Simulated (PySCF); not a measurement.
# C₃H₇Ga: NMR shifts at several levels of theory, part 2 of 2

PySCF 2.14.0. Atoms count from 0. Earlier steps stand in the parts before.

## 8. Nuclear shieldings: PBE0/aug-cc-pVDZ

The job: settings as JSON, then the geometry in Å.

```
{"job": {"kind": "nmr", "xc": "PBE0", "basis": "aug-cc-pVDZ", "pop": true}, "charge": 0, "multiplicity": 1}
C     -1.118682     0.938532    -0.077362
C     -0.736143    -0.133202     0.666028
C      0.048730    -1.274897     0.172610
Ga     1.481378     0.140409     0.042786
H     -1.053310     0.930982    -1.170098
H     -1.583316     1.809337     0.389863
H     -0.855872    -0.054672     1.754659
H     -0.211448    -1.622034    -0.834974
H      0.167319    -2.096024     0.885634
H      2.180872     0.652651     1.344163
H      1.718635     0.683154    -1.404010
```

Level: GIAO PBE0/aug-cc-pVDZ NMR shielding, non-relativistic, gas phase.

The log of the run:

```text
coarse grid: 40264 points
cycle   1  E = -2042.8795455824  dE = -2.269e-01  |g| = 3.644e-01  |ddm| = 8.521e+00
cycle   2  E = -2042.8641527421  dE =  1.539e-02  |g| = 4.216e-01  |ddm| = 2.399e+00
cycle   3  E = -2042.9145926989  dE = -5.044e-02  |g| = 4.164e-02  |ddm| = 1.214e+00
cycle   4  E = -2042.9151502443  dE = -5.575e-04  |g| = 1.358e-02  |ddm| = 1.711e-01
cycle   5  E = -2042.9151883469  dE = -3.810e-05  |g| = 5.825e-03  |ddm| = 4.276e-02
cycle   6  E = -2042.9151969319  dE = -8.585e-06  |g| = 1.385e-03  |ddm| = 1.318e-02
final grid: 84520 points
cycle   7  E = -2042.9152073255  dE =  8.098e-07  |g| = 2.247e-03  |ddm| = 1.465e-02
cycle   8  E = -2042.9152044594  dE =  2.866e-06  |g| = 3.918e-03  |ddm| = 1.194e-02
cycle   9  E = -2042.9152087135  dE = -4.254e-06  |g| = 1.432e-04  |ddm| = 7.544e-03
cycle  10  E = -2042.9152087189  dE = -5.393e-09  |g| = 9.353e-06  |ddm| = 5.766e-04
cycle  11  E = -2042.9152087189  dE = -1.864e-11  |g| = 2.754e-06  |ddm| = 4.252e-05
converged SCF energy = -2042.9152087189

GIAO shielding tensors (ppm)
atom      isotropic    diamagn.    paramagn.     s11        s22        s33       span
  0 C       92.802     222.474    -129.672      1.049    103.909    173.447    172.398
  1 C       66.101     197.891    -131.790    -36.329     58.249    176.383    212.712
  2 C      169.864     223.230     -53.367    142.095    172.857    194.640     52.544
  3 Ga    1768.001    2633.849    -865.848   1583.210   1660.235   2060.557    477.347
  4 H       26.659      34.226      -7.568     21.876     25.030     33.070     11.193
  5 H       26.191      34.381      -8.191     22.766     25.194     30.612      7.846
  6 H       25.260      33.578      -8.318     22.252     25.551     27.976      5.723
  7 H       29.474      30.955      -1.481     25.433     25.909     37.080     11.648
  8 H       29.163      29.817      -0.653     25.550     25.987     35.953     10.403
  9 H       27.418      25.244       2.174     20.597     21.930     39.728     19.131
 10 H       27.231      25.872       1.359     20.706     22.331     38.655     17.949
```

Wall time 11 s (1 thread of Intel Xeon 6975P-C, shared host); peak memory 0.86 GiB.

In short: δ C1 129.0, C0 102.3, C2 25.3, Ga3 107, H6 6.14, H5 5.20 ppm.

## 9. Nuclear shieldings: PBE0/pcSseg-0

Settings changed since step 8:

```diff
@@ -1,2 +1,2 @@
-{"job": {"kind": "nmr", "xc": "PBE0", "basis": "aug-cc-pVDZ", "pop": true}, "charge": 0, "multiplicity": 1}
+{"job": {"kind": "nmr", "xc": "PBE0", "basis": "pcSseg-0", "pop": true}, "charge": 0, "multiplicity": 1}
 C     -1.118682     0.938532    -0.077362
```

Level: GIAO PBE0/pcSseg-0 NMR shielding, non-relativistic, gas phase.

The log of the run:

```text
coarse grid: 40264 points
cycle   1  E = -2040.4280050196  dE = -7.263e-01  |g| = 2.829e-01  |ddm| = 3.263e+00
cycle   2  E = -2040.4249742556  dE =  3.031e-03  |g| = 2.876e-01  |ddm| = 6.753e-01
cycle   3  E = -2040.4475959418  dE = -2.262e-02  |g| = 3.276e-02  |ddm| = 3.749e-01
cycle   4  E = -2040.4479077877  dE = -3.118e-04  |g| = 5.279e-03  |ddm| = 5.119e-02
cycle   5  E = -2040.4479142271  dE = -6.439e-06  |g| = 8.780e-04  |ddm| = 1.222e-02
final grid: 84520 points
cycle   6  E = -2040.4478589857  dE = -1.193e-07  |g| = 7.663e-04  |ddm| = 3.120e-03
cycle   7  E = -2040.4478588642  dE =  1.215e-07  |g| = 1.025e-03  |ddm| = 2.345e-03
cycle   8  E = -2040.4478591368  dE = -2.726e-07  |g| = 1.791e-04  |ddm| = 1.367e-03
cycle   9  E = -2040.4478591460  dE = -9.154e-09  |g| = 1.854e-05  |ddm| = 3.277e-04
cycle  10  E = -2040.4478591460  dE = -9.049e-11  |g| = 3.643e-06  |ddm| = 2.253e-05
converged SCF energy = -2040.4478591460

GIAO shielding tensors (ppm)
atom      isotropic    diamagn.    paramagn.     s11        s22        s33       span
  0 C       74.583     256.443    -181.860    -30.893     85.506    169.137    200.030
  1 C       55.433     265.415    -209.982    -59.095     44.105    181.290    240.385
  2 C      167.601     252.842     -85.240    137.139    170.155    195.511     58.372
  3 Ga    1751.237    2629.432    -878.195   1518.739   1672.364   2062.609    543.871
  4 H       27.731      30.399      -2.668     23.004     26.014     34.176     11.172
  5 H       27.505      29.544      -2.039     24.099     26.582     31.835      7.736
  6 H       26.967      32.483      -5.515     24.070     26.596     30.236      6.166
  7 H       30.668      30.885      -0.217     26.342     26.785     38.877     12.535
  8 H       30.643      31.495      -0.851     26.450     27.360     38.119     11.670
  9 H       28.388      29.191      -0.803     21.707     23.356     40.100     18.394
 10 H       28.135      29.030      -0.894     21.680     23.623     39.103     17.423
```

It took 3.3 s on 1 thread of Intel Xeon 6975P-C, shared host; peak memory 0.47 GiB.

This run: δ C1 138.1, C0 118.9, C2 25.9, Ga3 163, H6 5.86, H5 5.33 ppm.

## 10. Side by side: NMR shifts

Shifts (ppm) of some atoms, chosen among heavy atoms and hydrogens apart, means over like atoms, with basis size and wall time:

```
             run     C1     C0    C2    H5    H4    H9  Ga3  functions   time
     PBE0/6-31G*  121.9  101.3  24.2  4.94  4.66  4.28  118         88  5.2 s
   PBE0/def2-SVP  127.2  104.0  22.9  4.93  4.58  3.91  125        109  5.9 s
  PBE0/def2-TZVP  135.5  108.2  24.9  5.12  4.65  4.00  116        183   13 s
    PBE0/cc-pVDZ  128.3  104.8  25.0  5.05  4.71  3.91  113        104  6.8 s
    PBE0/cc-pVTZ  134.2  107.8  24.5  5.13  4.68  3.84  116        231   18 s
PBE0/aug-cc-pVDZ  129.0  102.3  25.3  5.20  4.74  4.07  107        168   11 s
   PBE0/pcSseg-0  138.1  118.9  25.9  5.33  5.10  4.57  163         66  3.3 s
```

## 11. Results

What follows sums up all 2 parts.

| quantity | value |
| --- | --- |
| point group | C1 |
| rotational constants (main isotopes) | 8.86, 3.61, 2.93 GHz |
| ¹³C shifts against TMS (PBE0/6-31G*) | 121.9, 101.3, 24.2 ppm |
| ¹H shifts against TMS (PBE0/6-31G*, means over atoms taken as alike) | 5.85, 4.94, 4.66, 4.28, 2.00 ppm |
| ⁷¹Ga shifts against GaH4- (PBE0/6-31G*) | 118 ppm |
| range of the shift of Ga3 | 107 to 163 ppm |

In words: Single values in the summary come from the first sound run of each kind (PBE0/6-31G*), which need not be the best level. The start of the PBE0/def2-SVP relaxation was shaken at random by about 0.01 Å, so part of the energy gained, and of the first lengths quoted, undoes that. Over 33 steps the energy fell by 0.422 eV; of the close pairs, C1–Ga3 changed most, 2.866 to 2.320 Å. No frequency check was run at this level, so the end point may be a saddle. The frame itself reshapes: C1···Ga3 goes from 2.87 to 2.32 Å. At PBE0/6-31G*: The widest tensor belongs to Ga3: span 458 ppm, with a paramagnetic part of -882 ppm. In ppm, Ga3 moves most: its shift spreads over 56 ppm, from 107 (PBE0/aug-cc-pVDZ) to 163 (PBE0/pcSseg-0). Part of that comes from the computed reference. Spin-orbit coupling is left out, which matters for shieldings and couplings at and beside the heavy atoms.
